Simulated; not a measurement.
# Bi4Ir: the cost of one run

Method: DFT PBE, scalar-relativistic, plane waves, PAW.

2 further runs of the same task are left out: 1 that didn't finish, 1 set aside as unsound or not needed.

## Step 1: The starting structure

It takes space group Im-3m (No. 229, cubic). Conventional cell: a = 6.564 Å, b = 6.564 Å, c = 6.564 Å, α = 90.00°, β = 90.00°, γ = 90.00°. Bi (site symmetry -3m) is surrounded by 2 Ir at 2.84 Å. Ir (site symmetry m-3m) is surrounded by 8 Bi at 2.84 Å.

Structure file:

```
CELL_PARAMETERS angstrom
-3.28199 3.28199 3.28199
3.28199 -3.28199 3.28199
3.28199 3.28199 -3.28199
ATOMIC_POSITIONS crystal
Bi 0.00000 0.00000 0.50000
Bi 0.00000 0.50000 0.00000
Bi 0.50000 0.00000 0.00000
Bi 0.50000 0.50000 0.50000
Ir 0.00000 0.00000 0.00000
```

The cell is invented: species swapped into a database cell of CrGa4 (Im-3m, No. 229), with Ir on the Cr sites and Bi on the Ga sites. The dimensions are guesses.

## Step 2: Probe: one point on a coarse mesh

input.yaml reads:

```yaml
crystal:
  lattice:
    - [-3.2819906, 3.2819906, 3.2819906]
    - [3.2819906, -3.2819906, 3.2819906]
    - [3.2819906, 3.2819906, -3.2819906]
  atoms:
    - { symbol: Bi, position: [0.0, 0.0, 0.5] }
    - { symbol: Bi, position: [0.0, 0.5, 0.0] }
    - { symbol: Bi, position: [0.5, 0.0, 0.0] }
    - { symbol: Bi, position: [0.5, 0.5, 0.5] }
    - { symbol: Ir, position: [0.0, 0.0, 0.0] }
basis:
  ecutwfc: 420
kpoints:
  mp_grid: { grid: [4, 4, 4] }
hamiltonian:
  xc: pbe
scf:
  occupations: { method: gaussian, width: 0.1 }
  lower_state_search: "off"
output:
  forces: true
  stress: true
  eigenvalues: true
```

Run with:

```console
> dft run input.yaml --threads 1 --pin off --max-ram 2048MiB --backend cpu --events-out ev --progress --plain --runs-dir out
```

**Question.** How long does this run take on 1 thread of Arm Neoverse V2, shared host, and how much memory does it need?

About 2.9 s, with a peak of 0.39 GiB.
